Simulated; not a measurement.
# AgAs3: a short molecular-dynamics run

Aim: set AgAs3 (an element-swapped structure, 8 atoms, not relaxed) in motion for 30 steps of 1 fs under a Langevin thermostat and barostat at 900 K and 0 GPa, and see how temperature, energy and positions respond.

Method: DFT PBEsol, plane waves, PAW, scalar-relativistic, no spin polarisation.

## 1. The system as given

The cell holds 8 atoms (Ag2As6): a = 5.401 Å, b = 5.401 Å, c = 5.401 Å, α = 90.00°, β = 90.00°, γ = 90.00°.

Structure file:

```cif
data_structure
_symmetry_space_group_name_H-M 'P 1'
_symmetry_Int_Tables_number 1
_cell_length_a 5.4013
_cell_length_b 5.4013
_cell_length_c 5.4013
_cell_angle_alpha 90.000
_cell_angle_beta 90.000
_cell_angle_gamma 90.000
_cell_volume 157.57
loop_
_atom_site_label
_atom_site_type_symbol
_atom_site_fract_x
_atom_site_fract_y
_atom_site_fract_z
_atom_site_occupancy
Ag1 Ag 0.00000 0.00000 0.00000 1
Ag2 Ag 0.50000 0.50000 0.50000 1
As1 As 0.25000 0.00000 0.50000 1
As2 As 0.50000 0.75000 0.00000 1
As3 As 0.75000 0.00000 0.50000 1
As4 As 0.50000 0.25000 0.00000 1
As5 As 0.00000 0.50000 0.75000 1
As6 As 0.00000 0.50000 0.25000 1
```

## 2. Dynamics

input.yaml reads:

```yaml
crystal:
  lattice:
    - [5.401263, 0.0, 0.0]
    - [0.0, 5.401263, 0.0]
    - [0.0, 0.0, 5.401263]
  atoms:
    - { symbol: Ag, position: [0.0, 0.0, 0.0] }
    - { symbol: Ag, position: [0.5, 0.5, 0.5] }
    - { symbol: As, position: [0.25, 0.0, 0.5] }
    - { symbol: As, position: [0.5, 0.75, 0.0] }
    - { symbol: As, position: [0.75, 0.0, 0.5] }
    - { symbol: As, position: [0.5, 0.25, 0.0] }
    - { symbol: As, position: [0.0, 0.5, 0.75] }
    - { symbol: As, position: [0.0, 0.5, 0.25] }
kpoints:
  mp_grid: { grid: [2, 2, 2] }
magnetization:
  spin_polarized: false
scf:
  occupations: { method: cold, width: 0.15 }
  initial_density: { chi_scale: 0.1 }
hamiltonian:
  pseudopotentials: { kind: paw }
  xc: pbesol
basis:
  ecutwfc: 420
md:
  timestep: 1.0
  n_steps: 30
  ensemble: npt_langevin
  temperature: 900.0
  initial_velocities: maxwell_boltzmann
  seed: 908442
  pressure: 0.0
```

Command:

```sh
$ dft run input.yaml --threads 2 --pin off --max-ram 2560MiB --backend cpu --events-out ev --progress --plain --runs-dir out
```

The log of the run (excerpt; [...] marks lines left out):

```text
Warning: md: disabling space-group detection — thermal motion breaks the input geometry's symmetry, so no spatial operation reduces the k-mesh or symmetrises the density; time reversal is kept, so that k and −k are solved as one point where they differ and the mesh holds both, and exact [...]
Warning: RAYON_NUM_THREADS=2 ignored (pool sized by the plan → 2); use --threads N
[...]
Pseudopotentials: kind: paw
Pseudopotential: Ag, paw, valence charge 19, recommended cutoff 420 eV (normal), Ag.paw
Pseudopotential: As, paw, valence charge 15, recommended cutoff 420 eV (normal), As.paw
Functional definition: PBEsol
[...]
Crystal: 8 atoms, lattice volume = 157.575 Å³
Basis set: ecut = 420 eV (smoothed over ±3.0 %; plane waves to 437.0 eV, density to 1747.9 eV), 3239 PW (Γ), exchange–correlation on 80×80×80 points (8 copies of the dense FFT grid, shifted against one another)
Bands: 77, of which v1, the nominal top of the filled ones, is band 64 counted from 1 (63 counted from 0)
Symmetry: 1 space group operations
k-points: 8
[...]
SCF iter   1: F=—  HF=-43917.228709 eV  |F-HF|=—  |Δ(HF+E_count)|=         —  Δρ=2.39e-2  dr2=9.92e-1  ethr=3.10e-3  ⟨swp⟩=5.6  Hψ=1950  notcnv=0  defer=4
[...]
md step     0: t =     0.00 fs  T =   787.5 K  F+E_penalty+E_count = -43916.95054983 eV  E_kin = 0.814338 eV  conserved = -43916.52863732 eV  P_inst = -0.4039 GPa  V = 157.5745 Å³  selection 1  (10 SCF iters)
[...]
md step     1: t =     1.00 fs  T =   723.5 K  F+E_penalty+E_count = -43916.95191826 eV  E_kin = 0.748167 eV  conserved = -43916.52865008 eV  P_inst = -0.4392 GPa  V = 157.5588 Å³  selection 1  (7 SCF iters)
[...]
SCF iter   5: F=—  HF=-43916.955628 eV  |F-HF|=—  |Δ(HF+E_count)|=   4.03e-5  S|Δr|=    0.00e0  Δρ=1.26e-5  dr2=4.58e-7  ethr=2.92e-9  ⟨swp⟩=2.0  Hψ=1056  notcnv=0
```

## 3. The output, continued

The log, continued (excerpt; [...] marks lines left out):

```text
SCF iter   6: F=—  HF=-43916.955628 eV  |F-HF|=—  |Δ(HF+E_count)|=   7.69e-8  S|Δr|=    0.00e0  Δρ=4.11e-6  dr2=3.65e-8  ethr=3.58e-10  ⟨swp⟩=2.0  Hψ=1059  notcnv=0
[...]
md step     2: t =     2.00 fs  T =   755.2 K  F+E_penalty+E_count = -43916.95562814 eV  E_kin = 0.780948 eV  conserved = -43916.52869568 eV  P_inst = -0.4070 GPa  V = 157.5467 Å³  selection 1  (7 SCF iters)
[...]
md step     9: t =     9.00 fs  T =   671.3 K  F+E_penalty+E_count = -43917.00778417 eV  E_kin = 0.694160 eV  conserved = -43916.52879000 eV  P_inst = -0.2482 GPa  V = 157.0688 Å³  selection 1  (5 SCF iters)
[...]
md step    16: t =    16.00 fs  T =  1063.7 K  F+E_penalty+E_count = -43917.12624093 eV  E_kin = 1.099998 eV  conserved = -43916.52874559 eV  P_inst = -0.1768 GPa  V = 157.1080 Å³  selection 1  (6 SCF iters)
[...]
  atom   4  As    -0.27034256    -0.49051197     0.38344390
  atom   5  As    -0.22379275    -0.61114827    -0.19335300
  atom   6  As     0.18367457     1.17673932    -0.39187793
  atom   7  As    -0.28971112    -0.24048533     0.37296634
  atom   8  As     0.05289931     0.33846879    -0.43093706
[...]
--- Stress (GPa, compression-positive) ---
       -3.324844      -0.439104       0.312539
       -0.439104      -0.819275      -0.302333
        0.312539      -0.302333       2.100940
  P = ⅓ Tr σ = -0.6811 GPa (-6.811 kbar)
--- MD trajectory: 30 steps, t = 0.0 → 30.0 fs ---
  final state: T = 1484.3 K   F+E_penalty+E_count = -43917.53381391 eV   E_kin = 1.534900 eV
  conserved energy: peak-to-peak 3.232e-4 eV (4.040e-5 eV/atom) over 30.0 fs
  cell: V = 157.8821 Å³ at the end; means of 31 rows, the approach among them: V = 157.3543 Å³, P_inst = -0.1811 GPa
  mean static stress (GPa): xx -3.2406  yy -0.0818  zz 0.7329  yz -0.3256  xz 0.1076  xy -0.1531
  the result is of one more SCF, on plane waves selected at the last cell: its energy does not rank with the rows'
```

It took 2 min on 2 threads of Intel Xeon Platinum 8259CL at 2.50GHz (Skylake/Cascade Lake), shared host; peak memory 0.64 GiB.

## 4. Frames and traces

The trajectory, every 2 steps (energies from step 0); msd is the mean square displacement from the start, the centre of mass held:

```csv
time (fs),T (K),potential energy change (meV/atom),conserved energy change (meV/atom),volume (Å³/atom),pressure (GPa),msd As (Å²),msd Ag (Å²)
0.0,788,0.0,0.00,19.70,-0.4,0.000,0.000
2.0,755,-0.6,-0.01,19.69,-0.4,0.000,0.000
4.0,714,-2.1,-0.02,19.69,-0.4,0.000,0.000
6.0,590,-3.9,-0.02,19.67,-0.4,0.001,0.000
8.0,688,-6.0,-0.02,19.64,-0.2,0.002,0.001
10.0,719,-8.4,-0.02,19.63,-0.2,0.003,0.001
12.0,837,-11.8,-0.01,19.63,-0.2,0.004,0.001
14.0,988,-16.3,-0.01,19.64,-0.2,0.005,0.001
16.0,1064,-22.0,-0.01,19.64,-0.2,0.007,0.002
18.0,1054,-28.1,-0.02,19.64,-0.2,0.010,0.002
20.0,1149,-34.6,-0.01,19.65,-0.1,0.012,0.003
22.0,1183,-41.7,-0.01,19.67,-0.1,0.015,0.004
24.0,1140,-49.4,-0.02,19.69,-0.2,0.019,0.005
26.0,1184,-57.5,-0.03,19.70,0.0,0.022,0.005
28.0,1329,-65.3,-0.03,19.71,0.2,0.026,0.006
30.0,1484,-72.9,-0.04,19.74,0.4,0.031,0.007
```

time (fs), T (K) and a bar:
```
      0.0        788 ######
      1.0        724 ####
      3.0        663 ##
      4.0        714 ####
      5.0        687 ###
      7.0        611 
      8.0        688 ###
      9.0        671 ##
     10.0        719 ####
     12.0        837 ########
     13.0        915 ##########
     14.0        988 #############
     16.0       1064 ################
     17.0       1098 #################
     18.0       1054 ###############
     20.0       1149 ##################
     21.0       1191 ####################
     22.0       1183 ####################
     23.0       1135 ##################
     25.0       1188 ####################
     26.0       1184 ####################
     27.0       1255 ######################
     29.0       1386 ###########################
     30.0       1484 ##############################
```

Pair distribution over the second half of the run:

```csv
r (Å),g As–As
0.68,0.00
0.84,0.00
1.00,0.00
1.16,0.00
1.32,0.00
1.48,0.00
1.64,0.00
1.80,0.00
1.96,0.00
2.12,0.00
2.28,0.06
2.44,0.57
2.60,1.27
```

## 5. Frames from the trajectory

Extended XYZ, with forces in eV/Å:

```xyz
8
Lattice="5.401 0.000 0.000 0.000 5.401 0.000 0.000 0.000 5.401" Properties=species:S:1:pos:R:3:forces:R:3 pbc="T T T" time_fs=4.0 T=714 dE=-0.0164
Ag    0.003    0.003   -0.006   -0.013   -0.017    0.007
Ag    2.699    2.683    2.701   -0.013   -0.005    0.004
As    1.379   -0.004    2.704    0.519    0.040    0.019
As    2.701    4.058    0.008    0.019   -0.271    0.015
As    4.045   -0.022    2.697   -0.508   -0.091   -0.036
As    2.696    1.370    0.001    0.013    0.303   -0.008
As   -0.012    2.700    4.050   -0.026   -0.024    0.197
As   -0.008    2.716    1.340    0.009    0.065   -0.197
8
Lattice="5.396 0.000 0.000 0.000 5.396 0.000 0.000 0.000 5.396" Properties=species:S:1:pos:R:3:forces:R:3 pbc="T T T" time_fs=8.0 T=688 dE=-0.0481
Ag    0.002    0.003   -0.010   -0.019   -0.027    0.010
Ag    2.694    2.666    2.698   -0.027   -0.029    0.010
As    1.408   -0.007    2.707    0.592    0.086    0.050
As    2.698    4.064    0.018    0.031   -0.388    0.037
As    4.038   -0.041    2.691   -0.565   -0.187   -0.081
As    2.688    1.389    0.002    0.025    0.492   -0.033
As   -0.022    2.694    4.043   -0.051   -0.061    0.324
As   -0.015    2.725    1.327    0.015    0.113   -0.317
8
Lattice="5.395 0.000 0.000 0.000 5.395 0.000 0.000 0.000 5.395" Properties=species:S:1:pos:R:3:forces:R:3 pbc="T T T" time_fs=11.0 T=793 dE=-0.0799
Ag    0.004    0.003   -0.011   -0.026   -0.028    0.010
Ag    2.690    2.655    2.697   -0.045   -0.069    0.016
As    1.432   -0.010    2.714    0.778    0.119    0.103
As    2.693    4.067    0.027    0.022   -0.387    0.053
As    4.037   -0.057    2.683   -0.727   -0.287   -0.144
As    2.686    1.403    0.006    0.055    0.610   -0.053
As   -0.029    2.690    4.039   -0.079   -0.087    0.375
As   -0.022    2.731    1.320    0.021    0.128   -0.360
8
Lattice="5.396 0.000 0.000 0.000 5.396 0.000 0.000 0.000 5.396" Properties=species:S:1:pos:R:3:forces:R:3 pbc="T T T" time_fs=15.0 T=1059 dE=-0.1526
Ag    0.009    0.008   -0.010   -0.030   -0.027    0.007
Ag    2.688    2.640    2.697   -0.077   -0.157    0.031
As    1.467   -0.015    2.726    1.040    0.157    0.172
As    2.686    4.072    0.039   -0.007   -0.315    0.066
As    4.030   -0.081    2.671   -0.924   -0.455   -0.218
As    2.684    1.425    0.012    0.110    0.799   -0.086
As   -0.040    2.683    4.038   -0.131   -0.139    0.450
As   -0.029    2.743    1.311    0.019    0.136   -0.421
8
Lattice="5.397 0.000 0.000 0.000 5.397 0.000 0.000 0.000 5.397" Properties=species:S:1:pos:R:3:forces:R:3 pbc="T T T" time_fs=19.0 T=1086 dE=-0.2502
Ag    0.015    0.015   -0.009   -0.030   -0.044    0.001
Ag    2.689    2.624    2.698   -0.115   -0.213    0.053
As    1.504   -0.022    2.734    1.148    0.200    0.201
As    2.673    4.078    0.055   -0.072   -0.303    0.107
As    4.020   -0.109    2.659   -0.908   -0.589   -0.253
As    2.681    1.448    0.018    0.164    0.953   -0.134
As   -0.054    2.673    4.038   -0.190   -0.158    0.435
As   -0.031    2.755    1.304    0.004    0.154   -0.410
8
Lattice="5.399 0.000 0.000 0.000 5.399 0.000 0.000 0.000 5.399" Properties=species:S:1:pos:R:3:forces:R:3 pbc="T T T" time_fs=22.0 T=1183 dE=-0.3339
Ag    0.022    0.018   -0.006   -0.029   -0.068   -0.013
Ag    2.691    2.612    2.703   -0.138   -0.214    0.068
As    1.534   -0.027    2.741    1.269    0.198    0.215
As    2.659    4.081    0.063   -0.144   -0.355    0.166
As    4.012   -0.128    2.653   -0.921   -0.617   -0.258
As    2.679    1.465    0.023    0.184    1.026   -0.183
As   -0.066    2.664    4.039   -0.235   -0.168    0.414
As   -0.030    2.765    1.299    0.015    0.197   -0.409
8
Lattice="5.401 0.000 0.000 0.000 5.401 0.000 0.000 0.000 5.401" Properties=species:S:1:pos:R:3:forces:R:3 pbc="T T T" time_fs=26.0 T=1184 dE=-0.4599
Ag    0.032    0.021    0.000   -0.034   -0.094   -0.038
Ag    2.691    2.596    2.710   -0.158   -0.210    0.089
As    1.571   -0.033    2.747    1.225    0.143    0.208
As    2.639    4.082    0.077   -0.229   -0.436    0.285
As    3.998   -0.154    2.648   -0.773   -0.608   -0.231
As    2.674    1.490    0.029    0.191    1.135   -0.294
As   -0.080    2.654    4.047   -0.270   -0.201    0.403
As   -0.026    2.780    1.293    0.048    0.271   -0.422
8
Lattice="5.405 0.000 0.000 0.000 5.405 0.000 0.000 0.000 5.405" Properties=species:S:1:pos:R:3:forces:R:3 pbc="T T T" time_fs=30.0 T=1484 dE=-0.5833
Ag    0.043    0.024    0.009   -0.062   -0.090   -0.053
Ag    2.691    2.582    2.718   -0.177   -0.204    0.120
As    1.609   -0.032    2.756    0.786    0.120    0.193
As    2.615    4.076    0.093   -0.270   -0.491    0.383
As    3.987   -0.185    2.642   -0.224   -0.611   -0.193
As    2.664    1.516    0.035    0.184    1.177   -0.392
As   -0.087    2.646    4.055   -0.290   -0.240    0.373
As   -0.024    2.798    1.286    0.053    0.338   -0.431
```

## 6. Summary of results

```
                              quantity                             value
                                length                  30 steps of 1 fs
      temperature, first and last step                    788 and 1484 K
              temperature, second half  mean 1186 K, from 1054 to 1484 K
         potential energy, second half       -45 meV/atom from the start
largest change of the conserved energy                     0.04 meV/atom
           volume, first and last step           19.70 and 19.74 Å³/atom
 mean square displacement, second half             As 0.017, Ag 0.004 Å²
```

Against a set 900 K the second half averages 1186 K, going from 1059 to 1484 K over that half. The conserved energy strays from its start by at most 0.04 meV/atom, under 0.1 % of the mean kinetic energy, which is good for a step of 1 fs. No atom gets farther than 0.26 Å from its start, with the drift of the whole removed, against a typical distance of 2.7 Å between sites at the start. The volume changes by +0.2 % from first to last step, and is still moving at the end, so it is no equilibrium value. Settings off the usual here: scf.initial_density.chi_scale, kpoints.mp_grid.grid; they were drawn at random, not all are sound, and the numbers needn't be the system's own. 30 fs on 8 atoms is far too short and small for converged averages. The k-mesh is coarse for this cell.
